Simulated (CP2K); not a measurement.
# A workflow on CH4AlBr (SMILES [CH3][AlH][Br])

We compute a geometry optimisation (singlet CH4AlBr, PM3), then energy and forces (triplet CH4AlBr, PM3), then a structure relaxation (triplet CH4AlBr, PM3) of CH4AlBr. 

The results are computed with CP2K 2026.2.

3 further runs of the same task are left out: 3 set aside as unsound or not needed.

### 1 Starting point

CH4AlBr has 7 atoms, charge 0, and is taken as a singlet. As SMILES, `[CH3][AlH][Br]`. Geometry: a GFN2-xTB relaxation, a rough one for these elements and not checked as a minimum. The run starts from this shape.

Bond lengths: C1–Al2 1.979 Å, Al2–Br3 2.257 Å, C1–H4 1.096 Å, C1–H5 1.099 Å, C1–H6 1.096 Å, Al2–H7 1.533 Å. Angles: C1–Al2–Br3 124.3°, C1–Al2–H7 124.0°, Br3–Al2–H7 111.7°, Al2–C1–H4 112.5°, Al2–C1–H5 111.7°, Al2–C1–H6 112.7°, H4–C1–H5 106.8°, H4–C1–H6 105.8°, H5–C1–H6 106.8°.

### 2 A geometry optimisation at PM3 (run 1)

The input, run.inp:

```
&GLOBAL
   PROJECT run
   RUN_TYPE GEO_OPT
   PRINT_LEVEL LOW
&END GLOBAL

&FORCE_EVAL
   METHOD QS
   &DFT
      CHARGE 0
      MULTIPLICITY 1
      ! Quickstep
      &QS
         METHOD PM3
         EPS_DEFAULT 1.0E-10
         &SE
            &COULOMB
               CUTOFF [angstrom] 50
               RC_RANGE [angstrom] 0
            &END COULOMB
            &EXCHANGE
               CUTOFF [angstrom] 50
               RC_RANGE [angstrom] 0
            &END EXCHANGE
         &END SE
      &END QS
      &POISSON
         PERIODIC NONE
         POISSON_SOLVER ANALYTIC
      &END POISSON
      &SCF
         SCF_GUESS ATOMIC
         EPS_SCF 1.0E-07
         MAX_SCF 100
         ADDED_MOS 2
         &DIAGONALIZATION
            ALGORITHM STANDARD
         &END DIAGONALIZATION
         &MIXING
            METHOD DIRECT_P_MIXING
            ALPHA 0.4
         &END MIXING
      &END SCF
      &PRINT
         &MOMENTS
            PERIODIC F
            REFERENCE COM
            MAX_MOMENT 1
         &END MOMENTS
         &MULLIKEN OFF
         &END MULLIKEN
         &HIRSHFELD OFF
         &END HIRSHFELD
      &END PRINT
   &END DFT
   &SUBSYS
      ! box in angstrom
      &CELL
         ABC [angstrom] 13.8 13.6 13.2
         PERIODIC NONE
      &END CELL
      &COORD
         C     -0.766780     0.526270    -0.301090
         Al     0.877340    -0.463630     0.183500
         Br     1.006450    -1.974890     1.854370
         H     -0.642380     1.612180    -0.220530
         H     -1.611500     0.254550     0.346990
         H     -1.086060     0.337460    -1.332060
         H      2.222940    -0.291940    -0.531180
      &END COORD
      &TOPOLOGY
         &CENTER_COORDINATES
         &END CENTER_COORDINATES
      &END TOPOLOGY
   &END SUBSYS
&END FORCE_EVAL

&MOTION
   &GEO_OPT
      OPTIMIZER BFGS
      MAX_ITER 100
      MAX_FORCE 4.5E-04
      RMS_FORCE 3.0E-04
   &END GEO_OPT
   &PRINT
      &TRAJECTORY
         &EACH
            GEO_OPT 1
         &END EACH
      &END TRAJECTORY
      &FORCES ON
         &EACH
            GEO_OPT 1
         &END EACH
      &END FORCES
      &RESTART OFF
      &END RESTART
      &RESTART_HISTORY OFF
      &END RESTART_HISTORY
   &END PRINT
&END MOTION
```

Run with:

```sh
$ OMP_NUM_THREADS=1 cp2k.psmp -i run.inp -o run.out
```

The program printed:

```text
CP2K| version string:                                       CP2K version 2026.2
[...]
 GLOBAL| Method name                                                        CP2K
[...]
 GLOBAL| Run type                                                        GEO_OPT
[...]
                             - Atoms:                                          7
[...]
                             - Spherical basis functions:                     16
[...]
 Number of electrons:                                                         18
[...]
     1 P_Mix/Diag. 0.40E+00    0.0     0.87545511       -18.3742202349 -1.84E+01
[...]
  *** SCF run converged in    28 steps ***
[...]
 ENERGY| Total FORCE_EVAL ( QS ) energy [hartree]            -21.457604259632856
[...]
 OPT| Step number                                                              0
[...]
 OPT| Total energy [hartree]                                      -21.4576042596
[...]
 OPT| Step number                                                             11
[...]
 OPT| Total energy [hartree]                                      -21.4638539878
[...]
 OPT| Step number                                                             12
[...]
 OPT| Total energy [hartree]                                      -21.4638548556
[...]
 ***                    GEOMETRY OPTIMIZATION COMPLETED                      ***
[...]
    22 DIIS/Diag.  0.78E-07    0.0     0.00000010       -21.4638548556 -3.20E-14
  *** SCF run converged in    22 steps ***
  Core-core repulsion energy [eV]:                            622.17540348098817
  Core Hamiltonian energy [eV]:                              -954.52128184611695
  Two-electron integral energy [eV]:                         -503.43063030153820
  Electronic energy [eV]:                                   -1206.23659699688596
  Total energy [eV]:                                         -584.06119351589791
  Atomic reference energy [eV]:                               583.98234613500142
  Heat of formation [kcal/mol]:                                -1.81826394264488
[...]
 SE_DIPOLE| Moment [Debye]          0.67747009      -3.10244356       3.26341868
 SE_DIPOLE| Derivative [a.u.]       0.00000000       0.00000000       0.00000000
 ENERGY| Total FORCE_EVAL ( QS ) energy [hartree]            -21.463854855554306
[...]
```

Wall time 0.99 s (1 thread of Arm Neoverse N1, shared host); peak memory 0.14 GiB.

The path in brief:

```tsv
step	energy from the first frame kept (eV)	largest force (eV/Å)
1	0.0000	1.0262
2	-0.0376	0.2551
3	-0.0435	0.1051
4	-0.0477	0.1134
5	-0.0510	0.1498
6	-0.0533	0.1042
7	-0.0543	0.0481
8	-0.0547	0.0291
9	-0.0550	0.0402
10	-0.0552	0.0274
11	-0.0553	0.0145
12	-0.0553	0.0091
13	-0.0553	0.0091
```

After the run. Bond lengths: C1–Al2 1.847 Å, Al2–Br3 2.305 Å, C1–H4 1.099 Å, C1–H5 1.093 Å, C1–H6 1.099 Å, Al2–H7 1.527 Å. Angles: C1–Al2–Br3 116.4°, C1–Al2–H7 131.6°, Br3–Al2–H7 112.0°, Al2–C1–H4 110.9°, Al2–C1–H5 113.5°, Al2–C1–H6 110.9°, H4–C1–H5 107.3°, H4–C1–H6 106.6°, H5–C1–H6 107.3°.

### 3 The triplet: energy and gradient at PM3 (run 2)

The input, molecule.inp:

```
&GLOBAL
  PROJECT_NAME molecule
  RUN_TYPE ENERGY_FORCE
  PRINT_LEVEL MEDIUM
&END GLOBAL
&FORCE_EVAL
  METHOD QS
  &DFT
    MULTIPLICITY 3
    LSD T
    &QS
      METHOD PM3
      EPS_DEFAULT 1.0E-10
      &SE
        &COULOMB
          CUTOFF [angstrom] 50
          RC_RANGE [angstrom] 0
        &END COULOMB
        &EXCHANGE
          CUTOFF [angstrom] 50
          RC_RANGE [angstrom] 0
        &END EXCHANGE
      &END SE
    &END QS
    &POISSON
      PERIODIC NONE
      POISSON_SOLVER ANALYTIC
    &END POISSON
    &SCF
      SCF_GUESS ATOMIC
      EPS_SCF 1.0E-07
      MAX_SCF 30
      &OT
        MINIMIZER DIIS
        PRECONDITIONER FULL_ALL
      &END OT
      &OUTER_SCF
        EPS_SCF 1.0E-07
        MAX_SCF 5
      &END OUTER_SCF
    &END SCF
    &PRINT
      &MOMENTS
        PERIODIC F
        REFERENCE COM
        MAX_MOMENT 1
      &END MOMENTS
      &MO_CUBES
        NLUMO 5
        NHOMO -1
        WRITE_CUBE F
      &END MO_CUBES
      &HIRSHFELD OFF
      &END HIRSHFELD
    &END PRINT
  &END DFT
  &SUBSYS
    &CELL
      ABC 13.8 13.5 13.1
      PERIODIC NONE
    &END CELL
    &COORD
      C      5.865209     7.467937     6.069839
      Al     7.458840     6.606596     6.428674
      Br     7.436562     5.088407     8.162663
      H      5.978566     8.557269     6.159958
      H      5.050047     7.169793     6.734871
      H      5.535568     7.270134     5.040291
      H      8.835166     6.709351     5.775622
    &END COORD
    &TOPOLOGY
      &CENTER_COORDINATES
      &END CENTER_COORDINATES
    &END TOPOLOGY
  &END SUBSYS
  &PRINT
    &FORCES ON
    &END FORCES
  &END PRINT
&END FORCE_EVAL
```

Run with:

```sh
$ OMP_NUM_THREADS=1 cp2k.psmp -i molecule.inp -o molecule.out
```

The program printed:

```text
CP2K| version string:                                       CP2K version 2026.2
 CP2K| Input file name                                              molecule.inp

[... 204 lines left out ...]
  Total energy [eV]:                                         -581.84071295624517
[... 35 lines left out ...]
  Heat of formation [kcal/mol]:                                46.18490943391457
[... 34 lines left out ...]
  outer SCF iter =    3 RMS gradient =   0.24E-04 energy =        -21.3940430303
[... 45 lines left out ...]
  Step     Update method      Time    Convergence         Total energy    Change
[... 47 lines left out ...]
  Total energy [eV]:                                         -621.91177934376731
[... 5 lines left out ...]
  outer SCF loop FAILED to converge after    6 iterations or  180 steps
[... 5 lines left out ...]
 *  \___/     SCF run NOT converged. To continue the calculation regardless,   *
 *    |             please set the keyword IGNORE_CONVERGENCE_FAILURE.         *
[... 5 lines left out ...]
 ===== Routine Calling Stack =====

            4 scf_env_do_scf
            3 qs_energies
            2 qs_forces
            1 CP2K

Program received signal SIGABRT: Process abort signal.

Backtrace for this error:
#0  0x472342bff957 in ???
#1  0x4723634b4cac in __pthread_kill_implementation
#2  0x47236345bfb7 in raise
#3  0x472363445d37 in abort
#4  0x4723432d2d83 in ???
#5  0x4723432d4297 in ???
#6  0x4723441a99ab in ???
#7  0x4723441b3c7b in ???
#8  0x47234402555b in ???
#9  0x472342eb4d13 in ???
#10  0x472342caa0cf in ???
#11  0x47234358745f in ???
#12  0x472343589d0b in ???
#13  0x472342ca0db3 in ???
#14  0x472342c9ef13 in ???
#15  0x472363446573 in __libc_start_call_main
#16  0x472363446657 in __libc_start_main_impl
#17  0x472342c9f06f in ???
#18  0xffffffffffffffff in ???
```

Run time: 4.2 s. Hardware: 1 thread of Arm Neoverse N1, shared host; peak memory 0.14 GiB.

The run stopped without converging.

### 4 The triplet: a structure relaxation at PM3 (run 3)

The input, mol.inp:

```
&GLOBAL
    PROJECT mol
    RUN_TYPE GEO_OPT
    PRINT_LEVEL LOW
&END GLOBAL

&MOTION
    &GEO_OPT
        OPTIMIZER BFGS
        MAX_ITER 100
        MAX_FORCE 4.5E-04
        RMS_FORCE 3.0E-04
    &END GEO_OPT
    &PRINT
        &TRAJECTORY
            &EACH
                GEO_OPT 1
            &END EACH
        &END TRAJECTORY
        &FORCES ON
            &EACH
                GEO_OPT 1
            &END EACH
        &END FORCES
        &RESTART OFF
        &END RESTART
        &RESTART_HISTORY OFF
        &END RESTART_HISTORY
    &END PRINT
&END MOTION

&FORCE_EVAL
    METHOD QS
    &DFT
        MULTIPLICITY 3
        LSD T
        # Quickstep
        &QS
            METHOD PM3
            EPS_DEFAULT 1.0E-10
            &SE
                &COULOMB
                    CUTOFF [angstrom] 50
                    RC_RANGE [angstrom] 0
                &END COULOMB
                &EXCHANGE
                    CUTOFF [angstrom] 50
                    RC_RANGE [angstrom] 0
                &END EXCHANGE
            &END SE
        &END QS
        &POISSON
            PERIODIC NONE
            POISSON_SOLVER ANALYTIC
        &END POISSON
        &SCF
            SCF_GUESS ATOMIC
            EPS_SCF 1.0E-07
            MAX_SCF 30
            &OT
                MINIMIZER DIIS
                PRECONDITIONER FULL_ALL
            &END OT
            &OUTER_SCF
                EPS_SCF 1.0E-07
                MAX_SCF 5
            &END OUTER_SCF
        &END SCF
        &PRINT
            &MOMENTS
                PERIODIC F
                REFERENCE COM
                MAX_MOMENT 1
            &END MOMENTS
            &MULLIKEN OFF
            &END MULLIKEN
            &HIRSHFELD OFF
            &END HIRSHFELD
        &END PRINT
    &END DFT
    # atoms, cell and kinds
    &SUBSYS
        &CELL
            ABC 13.8 13.5 13.1
            PERIODIC NONE
        &END CELL
        &COORD
            C      5.865209     7.467937     6.069839
            Al     7.458840     6.606596     6.428674
            Br     7.436562     5.088407     8.162663
            H      5.978566     8.557269     6.159958
            H      5.050047     7.169793     6.734871
            H      5.535568     7.270134     5.040291
            H      8.835166     6.709351     5.775622
        &END COORD
        &TOPOLOGY
            &CENTER_COORDINATES
            &END CENTER_COORDINATES
        &END TOPOLOGY
    &END SUBSYS
&END FORCE_EVAL
```

Run with:

```sh
$ OMP_NUM_THREADS=1 cp2k.psmp mol.inp > mol.out
```

The program printed:

```text
CP2K| version string:                                       CP2K version 2026.2
 CP2K| Input file name                                                   mol.inp

[... 115 lines left out ...]
  Total energy [eV]:                                         -581.84071295624517
[... 35 lines left out ...]
  Heat of formation [kcal/mol]:                                46.18490943391457
[... 34 lines left out ...]
  outer SCF iter =    3 RMS gradient =   0.24E-04 energy =        -21.3940430303
[... 45 lines left out ...]
  Step     Update method      Time    Convergence         Total energy    Change
[... 47 lines left out ...]
  Total energy [eV]:                                         -621.91177934376731
[... 5 lines left out ...]
  outer SCF loop FAILED to converge after    6 iterations or  180 steps
[... 5 lines left out ...]
 *  \___/     SCF run NOT converged. To continue the calculation regardless,   *
 *    |             please set the keyword IGNORE_CONVERGENCE_FAILURE.         *
[... 5 lines left out ...]
 ===== Routine Calling Stack =====

            7 scf_env_do_scf
            6 qs_energies
            5 qs_forces
            4 cp_eval_at
            3 geoopt_bfgs
            2 cp_geo_opt
            1 CP2K

Program received signal SIGABRT: Process abort signal.

Backtrace for this error:
#0  0x4750d564f957 in ???
#1  0x4750f5f04cac in __pthread_kill_implementation
#2  0x4750f5eabfb7 in raise
#3  0x4750f5e95d37 in abort
#4  0x4750d5d22d83 in ???
#5  0x4750d5d24297 in ???
#6  0x4750d6bf99ab in ???
#7  0x4750d6c03c7b in ???
#8  0x4750d6a7555b in ???
#9  0x4750d5904d13 in ???
#10  0x4750d56fa0cf in ???
#11  0x4750d71cf98b in ???
#12  0x4750d7e914c3 in ???
#13  0x4750d71ced83 in ???
#14  0x4750d5fd6f57 in ???
#15  0x4750d5fd9d0b in ???
#16  0x4750d56f0db3 in ???
#17  0x4750d56eef13 in ???
#18  0x4750f5e96573 in __libc_start_call_main
#19  0x4750f5e96657 in __libc_start_main_impl
#20  0x4750d56ef06f in ???
#21  0xffffffffffffffff in ???
```

It took 4.2 s on 1 thread of Arm Neoverse N1, shared host; peak memory 0.14 GiB.

No converged result was reached.

### 5 Results

| quantity | value |
| --- | --- |
| run 1, PM3: total energy at the end | -21.46385 Eh |
| run 1, PM3: dipole moment | 4.55 D |
| run 1, PM3: heat of formation | -1.8 kcal/mol |
| triplet, run 2 | no result (not converged) |
| triplet, run 3 | no result (not converged) |

What this shows: The optimisation (run 1, PM3) took 12 steps. 2 of the 3 runs did not end normally.
